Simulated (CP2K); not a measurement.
**C2H9AlOSi (SMILES CC[SiH](O)[AlH2]) at PM6**

Aim: the energy difference between two shapes of C2H9AlOSi at PM6, from 2 runs. 

The calculation is run with CP2K 2026.2.

8 further runs of the same task are left out: 3 that didn't finish, 5 set aside as unsound or not needed.

**1. The molecule**

C2H9AlOSi has 14 atoms, charge 0, and is taken as a singlet. As SMILES, `CC[SiH](O)[AlH2]`. Geometry: a rough force-field guess. This is one conformer, not always the lowest.

Bond lengths: C1–C2 1.530 Å, C2–Si3 1.867 Å, Si3–O4 1.636 Å, Si3–Al5 2.370 Å, C1–H6 1.175 Å, C1–H7 1.076 Å, C1–H8 1.076 Å, C2–H9 1.123 Å, C2–H10 1.095 Å, Si3–H11 1.506 Å, O4–H12 1.025 Å, Al5–H13 1.543 Å, Al5–H14 1.602 Å. Some angles: C1–C2–Si3 109.4°, C2–Si3–O4 112.1°, C2–Si3–Al5 110.0°, O4–Si3–Al5 110.6°, C1–C2–H9 106.8°, C1–C2–H10 111.0°, Si3–C2–H9 110.9°, Si3–C2–H10 108.9°, C2–C1–H6 105.9°, C2–C1–H7 113.0°.

**2. Energy and forces at PM6**

File molecule.xyz:

```xyz
14

C     -0.360600     0.761800     1.943100
C     -0.144600     0.887900     0.433800
Si     0.356600    -0.771400    -0.260500
O     -0.782400    -1.917100    -0.001500
Al     0.830000    -0.572400    -2.574100
H     -0.715200     1.820800     2.307600
H      0.535300     0.491700     2.475300
H     -1.188900     0.101500     2.131100
H      0.668700     1.647300     0.284500
H     -1.059700     1.220000    -0.068100
H      1.601200    -1.215500     0.461900
H     -1.630000    -1.536900    -0.434500
H      2.234500    -0.867300    -3.141000
H     -0.357700    -0.079700    -3.528900
```

File mol.inp:

```
&FORCE_EVAL
 METHOD Quickstep
 &DFT
  CHARGE 0
  MULTIPLICITY 1
  &QS
   METHOD PM6
   EPS_DEFAULT 1.0E-10
   &SE
    &COULOMB
     CUTOFF [angstrom] 50
     RC_RANGE [angstrom] 0
    &END
    &EXCHANGE
     CUTOFF [angstrom] 50
     RC_RANGE [angstrom] 0
    &END
   &END
  &END
  &POISSON
   PERIODIC NONE
   POISSON_SOLVER ANALYTIC
  &END
  &SCF
   SCF_GUESS ATOMIC
   EPS_SCF 1.0E-07
   MAX_SCF 100
   ADDED_MOS 2
   &DIAGONALIZATION
    ALGORITHM STANDARD
   &END
   &MIXING
    METHOD DIRECT_P_MIXING
    ALPHA 0.4
   &END
  &END
  &PRINT
   &MOMENTS
    PERIODIC F
    REFERENCE COM
    MAX_MOMENT 1
   &END
   &MO ON
    ENERGIES T
    OCCUPATION_NUMBERS T
    NDIGITS 6
    &EACH
     QS_SCF 0
    &END
    ADD_LAST NUMERIC
   &END
   &HIRSHFELD OFF
   &END
  &END
 &END
 &SUBSYS
  &CELL
   ABC [angstrom] 11.9 11.7 14
   PERIODIC NONE
  &END
  &TOPOLOGY
   COORD_FILE_NAME molecule.xyz
   COORD_FILE_FORMAT XYZ
   &CENTER_COORDINATES
   &END
  &END
 &END
 &PRINT
  &FORCES ON
  &END
 &END
&END

&GLOBAL
 PROJECT_NAME mol
 RUN_TYPE ENERGY_FORCE
 PRINT_LEVEL MEDIUM
&END
```

Run with:

```console
OMP_NUM_THREADS=1 cp2k.psmp -i mol.inp > mol.out 2>&1
```

Output:

```text
CP2K| version string:                                       CP2K version 2026.2
[...]
 GLOBAL| Method name                                                        CP2K
[...]
 GLOBAL| Run type                                                   ENERGY_FORCE
[...]
                             - Atoms:                                         14
[...]
                             - Spherical basis functions:                     39
[...]
 Number of electrons:                                                         30
[...]
     1 P_Mix/Diag. 0.40E+00    0.0     0.78106781       -20.7897978979 -2.08E+01
[...]
    19 DIIS/Diag.  0.36E-07    0.0     0.00000007       -28.8257152443 -1.42E-14
  *** SCF run converged in    19 steps ***
  Core-core repulsion energy [eV]:                           1962.85976633872497
  Core Hamiltonian energy [eV]:                             -1266.77445585416535
  Two-electron integral energy [eV]:                        -2960.94582587500099
  Electronic energy [eV]:                                   -2747.24736879166630
  Total energy [eV]:                                         -784.38760245294088
  Atomic reference energy [eV]:                               781.12845203208667
  Heat of formation [kcal/mol]:                               -75.15780012620195
[...]
 SE_DIPOLE| Moment [Debye]          1.18894826      -1.72323288       0.36215388
 SE_DIPOLE| Derivative [a.u.]       0.00000000       0.00000000       0.00000000
 ENERGY| Total FORCE_EVAL ( QS ) energy [hartree]            -28.825715244318637
 FORCES| Atomic forces [hartree/bohr]
 FORCES|   Atom     x               y               z               |f|
 FORCES|      1 -1.83277464E-02  4.28416508E-02 -4.99045559E-03   4.68638237E-02
 FORCES|      2  8.89727637E-03 -7.36263651E-03 -6.31820533E-04   1.15658610E-02
 FORCES|      3  8.02269087E-02  2.99705990E-02 -7.63667897E-02   1.14745284E-01
 FORCES|      4 -3.79605928E-02 -1.45880945E-04 -1.64901126E-02   4.13878207E-02
 FORCES|      5 -4.78575255E-02 -2.65188110E-03  9.85741703E-02   1.09609499E-01
 FORCES|      6  1.15270698E-02 -2.93422161E-02 -4.37460982E-03   3.18272870E-02
 FORCES|      7  3.96242857E-03 -2.93097420E-03  6.40154534E-03   8.07906138E-03
 FORCES|      8 -5.02929147E-03 -8.57992558E-03  9.71915654E-03   1.39057865E-02
 FORCES|      9 -3.17736121E-03 -2.57800027E-03 -6.41669046E-03   7.61023167E-03
 FORCES|     10 -4.29445159E-03  8.53334734E-03 -2.41167676E-03   9.85274155E-03
 FORCES|     11 -1.14718832E-02 -5.90086516E-04 -7.33722181E-03   1.36303753E-02
 FORCES|     12 -1.25235517E-04 -2.22670620E-02  1.17664728E-02   2.51850673E-02
 FORCES|     13  1.38803161E-02 -1.80403717E-03 -8.46867311E-03   1.63595889E-02
[...]
```

Wall time 0.28 s (1 thread of Arm Neoverse V1, shared host).

**3. The distorted shape**

File molecule.xyz:

```xyz
14

C     -0.544044     0.733495     1.814902
C     -0.183061     0.867454     0.627407
Si     0.297668    -0.685516    -0.351354
O     -0.691004    -1.861015     0.111734
Al     0.873862    -0.516700    -2.597890
H     -0.732502     1.782029     2.347399
H      0.692843     0.550212     2.403175
H     -1.040978     0.104165     2.162098
H      0.611932     1.760213     0.275616
H     -1.063764     1.142258    -0.101800
H      1.790507    -1.156848     0.555746
H     -1.676358    -1.476282    -0.449043
H      2.286403    -0.857514    -3.239057
H     -0.321532    -0.155780    -3.544617
```

File molecule.inp:

```
&GLOBAL
 PROJECT molecule
 RUN_TYPE ENERGY_FORCE
 PRINT_LEVEL MEDIUM
&END GLOBAL
&FORCE_EVAL
 METHOD QUICKSTEP
 &DFT
  &QS
   METHOD PM6
   EPS_DEFAULT 1.0E-10
   &SE
    &COULOMB
     CUTOFF [angstrom] 50
     RC_RANGE [angstrom] 0
    &END COULOMB
    &EXCHANGE
     CUTOFF [angstrom] 50
     RC_RANGE [angstrom] 0
    &END EXCHANGE
   &END SE
  &END QS
  &POISSON
   PERIODIC NONE
   POISSON_SOLVER ANALYTIC
  &END POISSON
  &SCF
   SCF_GUESS ATOMIC
   EPS_SCF 1.0E-07
   MAX_SCF 100
   ADDED_MOS 2
   &DIAGONALIZATION
    ALGORITHM STANDARD
   &END DIAGONALIZATION
   &MIXING
    METHOD DIRECT_P_MIXING
    ALPHA 0.4
   &END MIXING
  &END SCF
  &PRINT
   &MOMENTS
    PERIODIC F
    REFERENCE COM
    MAX_MOMENT 1
   &END MOMENTS
   &MO ON
    ENERGIES T
    OCCUPATION_NUMBERS T
    NDIGITS 6
    &EACH
     QS_SCF 0
    &END EACH
    ADD_LAST NUMERIC
   &END MO
   &HIRSHFELD OFF
   &END HIRSHFELD
  &END PRINT
 &END DFT
 &SUBSYS
  &CELL
   ABC 12 11.6 13.9
   PERIODIC NONE
  &END CELL
  &TOPOLOGY
   COORD_FILE_NAME molecule.xyz
   COORD_FILE_FORMAT XYZ
   &CENTER_COORDINATES
   &END CENTER_COORDINATES
  &END TOPOLOGY
 &END SUBSYS
 &PRINT
  &FORCES ON
  &END FORCES
 &END PRINT
&END FORCE_EVAL
```

Run with:

```console
OMP_NUM_THREADS=1 cp2k.psmp -i molecule.inp > molecule.out 2>&1
```

Output:

```text
CP2K| version string:                                       CP2K version 2026.2
[...]
 GLOBAL| Method name                                                        CP2K
[...]
 GLOBAL| Run type                                                   ENERGY_FORCE
[...]
                             - Atoms:                                         14
[...]
                             - Spherical basis functions:                     39
[...]
 Number of electrons:                                                         30
[...]
     1 P_Mix/Diag. 0.40E+00    0.0     0.78735661       -20.7634611117 -2.08E+01
[...]
    22 DIIS/Diag.  0.40E-07    0.0     0.00000008       -28.6369431498  6.39E-14
  *** SCF run converged in    22 steps ***
  Core-core repulsion energy [eV]:                           1982.75507021168596
  Core Hamiltonian energy [eV]:                             -1261.48442330295302
  Two-electron integral energy [eV]:                        -3001.04299887384877
  Electronic energy [eV]:                                   -2762.00592273987741
  Total energy [eV]:                                         -779.25085252819144
  Atomic reference energy [eV]:                               781.12845203208667
  Heat of formation [kcal/mol]:                                43.29847659925401
[...]
 SE_DIPOLE| Moment [Debye]          1.21064742      -2.02782388       1.29779558
 SE_DIPOLE| Derivative [a.u.]       0.00000000       0.00000000       0.00000000
 ENERGY| Total FORCE_EVAL ( QS ) energy [hartree]            -28.636943149822201
 FORCES| Atomic forces [hartree/bohr]
 FORCES|   Atom     x               y               z               |f|
 FORCES|      1  8.47368505E-02  9.00384760E-02  3.02226891E-01   3.26539974E-01
 FORCES|      2  7.90908759E-02  5.90252081E-02 -3.73446094E-01   3.86265876E-01
 FORCES|      3  1.51989169E-01  2.51214229E-02 -2.19963091E-02   1.55613723E-01
 FORCES|      4 -9.13132763E-02 -6.14134643E-03 -4.19166505E-02   1.00661990E-01
 FORCES|      5 -2.68276767E-02 -1.20687385E-02  8.95794394E-02   9.42860257E-02
 FORCES|      6 -4.74621332E-03 -2.58229986E-02 -7.11339173E-03   2.72020980E-02
 FORCES|      7 -6.78521570E-02  4.54685158E-03 -1.61651200E-02   6.98992144E-02
 FORCES|      8 -8.36116832E-02 -9.50636849E-02  5.77393182E-02   1.39146853E-01
 FORCES|      9 -2.56285771E-02 -3.51918189E-02  1.78438846E-02   4.70498916E-02
 FORCES|     10  4.67450010E-03  7.26771526E-03  4.86129035E-03   9.91477585E-03
 FORCES|     11 -5.90602692E-02  1.47589311E-02 -4.17455358E-02   7.38148441E-02
 FORCES|     12  4.56469865E-02 -3.29009564E-02  3.74700490E-02   6.76026988E-02
 FORCES|     13 -4.68414898E-03  3.36217145E-03  3.18436324E-03   6.58677598E-03
[...]
```

Wall time 0.3 s (1 thread of Arm Neoverse V1, shared host).

**4. Results**

At PM6:

| quantity | value |
| --- | --- |
| first shape: total energy | -28.82572 Eh |
| first shape: dipole moment | 2.12 D |
| first shape: HOMO energy | -9.37 eV |
| first shape: LUMO energy | -0.63 eV |
| first shape: HOMO–LUMO gap | 8.73 eV |
| first shape: heat of formation at this unrelaxed shape | -75.2 kcal/mol |
| first shape: largest force on an atom | 5.900 eV/Å |
| distorted shape: total energy | -28.63694 Eh |
| distorted shape: dipole moment | 2.69 D |
| distorted shape: HOMO energy | -8.84 eV |
| distorted shape: LUMO energy | -1.02 eV |
| distorted shape: HOMO–LUMO gap | 7.82 eV |
| distorted shape: heat of formation at this unrelaxed shape | 43.3 kcal/mol |
| distorted shape: largest force on an atom | 19.863 eV/Å |
| energy change with the atoms displaced | 5.137 eV |

In words: With the atoms displaced the energy rises by 5.14 eV (118 kcal/mol). The first shape isn't relaxed at this level, so the change isn't measured from a minimum. The largest force (first shape) is 5.90 eV/Å: the shape isn't a stationary point for this species at this level.
